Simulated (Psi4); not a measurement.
# CHBr2F (dibromofluoromethane) at HSE06/6-31G(d) (spherical functions)

What is the energy change on altering one bond length of CHBr2F (dibromofluoromethane) at HSE06/6-31G* (spherical functions)? 

The calculation is run with Psi4 1.11.

**1. Starting point**

CHBr2F: 5 atoms, total charge 0, spin state singlet. SMILES: `FC(Br)Br`. The shape is that of a PBE0-D4/def2-TZVP optimisation.

Bond lengths: F1–C2 1.338 Å, C2–Br3 1.927 Å, C2–Br4 1.927 Å, C2–H5 1.087 Å. Angles: F1–C2–Br3 109.7°, F1–C2–Br4 109.7°, Br3–C2–Br4 112.1°, F1–C2–H5 110.1°, Br3–C2–H5 107.6°, Br4–C2–H5 107.6°.

**2. Energy and forces at HSE06/6-31G(d) (spherical functions)**

Input file input.json:

```json
{
  "schema_name": "qcschema_input",
  "schema_version": 1,
  "molecule": {
    "schema_name": "qcschema_molecule",
    "schema_version": 2,
    "symbols": ["F", "C", "Br", "Br", "H"],
    "geometry": [-1.13557422, -0.34929698, 2.38746109, -0.08575577, 0.22807105, 0.16153379, 3.35031434, -0.97555221, 0.07900945, -2.092078, -1.16841766, -2.5378266, -0.03690635, 2.26521471, -0.09017773],
    "molecular_charge": 0,
    "molecular_multiplicity": 1,
    "fix_symmetry": "c1"
  },
  "driver": "gradient",
  "model": {
    "method": "hse06",
    "basis": "6-31G*"
  },
  "keywords": {
    "puream": true,
    "e_convergence": 1e-09,
    "d_convergence": 1e-08,
    "scf_type": "pk",
    "dft_radial_points": 99,
    "dft_spherical_points": 590,
    "scf_properties": ["LOWDIN_CHARGES", "DIPOLE", "WIBERG_LOWDIN_INDICES"]
  }
}
```

Command:

```
$ psi4 --qcschema input.json -n 1 --memory 2200MB
```

stdout:

```text
[...]
  Running in c1 symmetry.
[...]
  Nuclear repulsion =  483.601909104959361
[...]
  Multiplicity = 1
[...]
  Nalpha       = 43
  Nbeta        = 43
[...]
    Number of basis functions: 94
[...]
   @RKS iter   1: -5284.91606866986422   -2.51081e+00   2.14139e-02 DIIS/ADIIS
[...]
   @RKS iter  11: -5285.46281086599174    2.72848e-12   3.50353e-09 DIIS
[...]
    Orbital Energies [Eh]
    ---------------------
    Doubly Occupied:
       1A   -483.233849     2A   -483.233843     3A    -62.672690
       4A    -62.672680     5A    -56.441461     6A    -56.441457
       7A    -56.437632     8A    -56.437631     9A    -56.437571
      10A    -56.437571    11A    -24.809057    12A    -10.414513
      13A     -8.799630    14A     -8.799627    15A     -6.608424
      16A     -6.608417    17A     -6.594837    18A     -6.594834
      19A     -6.594640    20A     -6.594639    21A     -2.671049
      22A     -2.671027    23A     -2.667175    24A     -2.667149
      25A     -2.667019    26A     -2.667002    27A     -2.656036
      28A     -2.656035    29A     -2.656034    30A     -2.656033
      31A     -1.278634    32A     -0.865213    33A     -0.798481
      34A     -0.677167    35A     -0.564510    36A     -0.514915
[...]
  @RKS Final Energy: -5285.46281086599174
   => Energetics <=
    Nuclear Repulsion Energy =            483.6019091049593612
    One-Electron Energy =               -8318.5459582365947426
    Two-Electron Energy =                2700.2632156800618759
    DFT Exchange-Correlation Energy =    -150.7819774144178950
    Empirical Dispersion Energy =           0.0000000000000000
    VV10 Nonlocal Energy =                  0.0000000000000000
    Total Energy =                      -5285.4628108659917416
[...]
 Multipole Moments:
 ------------------------------------------------------------------------------------
     Multipole            Electronic (a.u.)      Nuclear  (a.u.)        Total (a.u.)
 ------------------------------------------------------------------------------------
 L = 1.  Multiply by 2.5417464519 to convert [e a0] to [Debye]
 Dipole X            :          1.4804488           -1.4596816            0.0207672
 Dipole Y            :         -2.3495476            2.8311888            0.4816413
 Dipole Z            :         -2.9058318            2.8271275           -0.0787043
 Magnitude           :                                                    0.4884710
[...]
  -Total Gradient:
     Atom            X                  Y                   Z
    ------   -----------------  -----------------  -----------------
       1        0.000264474240     0.000700231665    -0.000601365486
       2        0.001107409958    -0.002737897287    -0.002103711950
       3       -0.004270807332     0.001432177891    -0.000482927516
       4        0.002954549999     0.001688082962     0.002991364625
       5       -0.000057455889    -0.001085002431     0.000200621482
[...]
```

The result, in JSON:

```text
{
 "driver": "gradient",
 "model": {
  "method": "hse06",
  "basis": "6-31G*"
 },
 "success": true,
 "return_result": [0.0002644742395328248, 0.0007002316647759868, -0.000601365486306682, 0.0011074099584510097, -0.0027378972873844942, -0.0021037119500829232, -0.004270807332181492, 0.0014321778914158784, -0.0004829275164170161, 0.002954549998696279, 0.0016880829618811863, 0.002991364625193907, -5.745588944415601e-05, -0.0010850024306194306, 0.00020062148181957187],
 "properties": {
  "calcinfo_nbasis": 94,
  "calcinfo_nmo": 94,
  "calcinfo_nalpha": 43,
  "calcinfo_nbeta": 43,
  "calcinfo_natom": 5,
  "nuclear_repulsion_energy": 483.60190910495936,
  "return_energy": -5285.462810865992,
  "return_gradient": [0.0002644742395328248, 0.0007002316647759868, -0.000601365486306682, 0.0011074099584510097, -0.0027378972873844942, -0.0021037119500829232, -0.004270807332181492, 0.0014321778914158784, -0.0004829275164170161, 0.002954549998696279, 0.0016880829618811863, 0.002991364625193907, -5.745588944415601e-05, -0.0010850024306194306, 0.00020062148181957187],
  "scf_one_electron_energy": -8318.545958236595,
  "scf_two_electron_energy": 2700.263215680062,
  "scf_xc_energy": -150.7819774144179,
  "scf_dipole_moment": [0.020767231922317997, 0.4816412566544819, -0.07870425335821629],
  "scf_total_energy": -5285.462810865992,
  "scf_total_gradient": [0.0002644742395328248, 0.0007002316647759868, -0.000601365486306682, 0.0011074099584510097, -0.0027378972873844942, -0.0021037119500829232, -0.004270807332181492, 0.0014321778914158784, -0.0004829275164170161, 0.002954549998696279, 0.0016880829618811863, 0.002991364625193907, -5.745588944415601e-05, -0.0010850024306194306, 0.00020062148181957187],
  "scf_iterations": 11
 }
}
```

Wall time 32 s (1 thread of Intel Xeon 6975P-C (Granite Rapids), shared host); peak memory 0.95 GiB.

**3. The distorted shape**

Input file chbr2f.dat:

```
memory 2.2 GB

molecule {
  F
  C 1 1.337701
  Br 2 1.927113 1 109.65214
  Br 2 3.4688 1 109.65222 3 123.49019
  H 2 1.086516 1 110.1477 3 -118.25454
  symmetry c1
  no_reorient
  no_com
}

set puream true
set e_convergence 1e-09
set d_convergence 1e-08
set scf_type pk
set dft_radial_points 99
set dft_spherical_points 590

e_tot, wfn = gradient('hse06/6-31G*', return_wfn=True)
oeprop(wfn, 'DIPOLE', 'MAYER_INDICES', 'LOWDIN_CHARGES', title='HSE06')
```

Command:

```
$ psi4 -i chbr2f.dat -o chbr2f.out -n 1
```

chbr2f.out, cut to the lines that bear on the results:

```text
[...]
  Running in c1 symmetry.
[...]
  Nuclear repulsion =  373.215291924687051
[...]
  Multiplicity = 1
[...]
  Nalpha       = 43
  Nbeta        = 43
[...]
    Number of basis functions: 94
[...]
   @RKS iter   1: -5284.57234437597072   -2.58698e+00   2.19810e-02 ADIIS/DIIS
[...]
   @RKS iter  20: -5285.34357713637564   -7.27596e-12   7.26219e-09 DIIS
[...]
  @RKS Final Energy: -5285.34357713637564
   => Energetics <=
    Nuclear Repulsion Energy =            373.2152919246870511
    One-Electron Energy =               -8097.3599713845760562
    Two-Electron Energy =                2589.4312812456564643
    DFT Exchange-Correlation Energy =    -150.6301789221446938
    Empirical Dispersion Energy =           0.0000000000000000
    VV10 Nonlocal Energy =                  0.0000000000000000
    Total Energy =                      -5285.3435771363765525
[...]
  -Total Gradient:
     Atom            X                  Y                   Z
    ------   -----------------  -----------------  -----------------
       1       -0.013685883588    -0.010522189487    -0.031447067866
       2        0.012934376253     0.038806432679     0.029381689593
       3       -0.011109143017    -0.023261409714     0.002106859521
       4        0.021291841361     0.013656694706     0.008932611629
       5       -0.009433437135    -0.018674407209    -0.008978918989
[...]
 Multipole Moments:
 ------------------------------------------------------------------------------------
     Multipole            Electronic (a.u.)      Nuclear  (a.u.)        Total (a.u.)
 ------------------------------------------------------------------------------------
 L = 1.  Multiply by 2.5417464519 to convert [e a0] to [Debye]
 Dipole X            :          2.9522661           -4.7865386           -1.8342725
 Dipole Y            :         -1.6673026            0.5133244           -1.1539782
 Dipole Z            :          2.8183312           -3.1843045           -0.3659733
 Magnitude           :                                                    2.1977620
[...]
```

Run time: 40 s. Hardware: 1 thread of Intel Xeon 6975P-C (Granite Rapids), shared host; peak memory 0.91 GiB.

**4. Results**

Level: HSE06/6-31G* (spherical functions).

| quantity | value |
| --- | --- |
| first shape: total energy | -5285.46281 Eh |
| first shape: dipole moment | 1.24 D |
| first shape: HOMO energy | -7.89 eV |
| first shape: LUMO energy | -1.62 eV |
| first shape: HOMO–LUMO gap | 6.27 eV |
| first shape: largest force on an atom | 0.233 eV/Å |
| distorted shape: total energy | -5285.34358 Eh |
| distorted shape: dipole moment | 5.59 D |
| distorted shape: HOMO energy | -6.96 eV |
| distorted shape: LUMO energy | -5.91 eV |
| distorted shape: HOMO–LUMO gap | 1.05 eV |
| distorted shape: largest force on an atom | 2.590 eV/Å |
| energy change with the C2–Br4 bond stretched from 1.927 to 3.469 Å | 3.245 eV |

What this shows: One bond (distorted shape) is far stretched, which a spin-restricted single reference describes badly; a broken-symmetry solution may lie lower. With the C2–Br4 bond stretched from 1.927 to 3.469 Å the energy rises by 3.24 eV (313 kJ/mol). The first shape isn't relaxed at this level, so the change isn't measured from a minimum. A restricted reference can't describe the breaking bond well at this length.
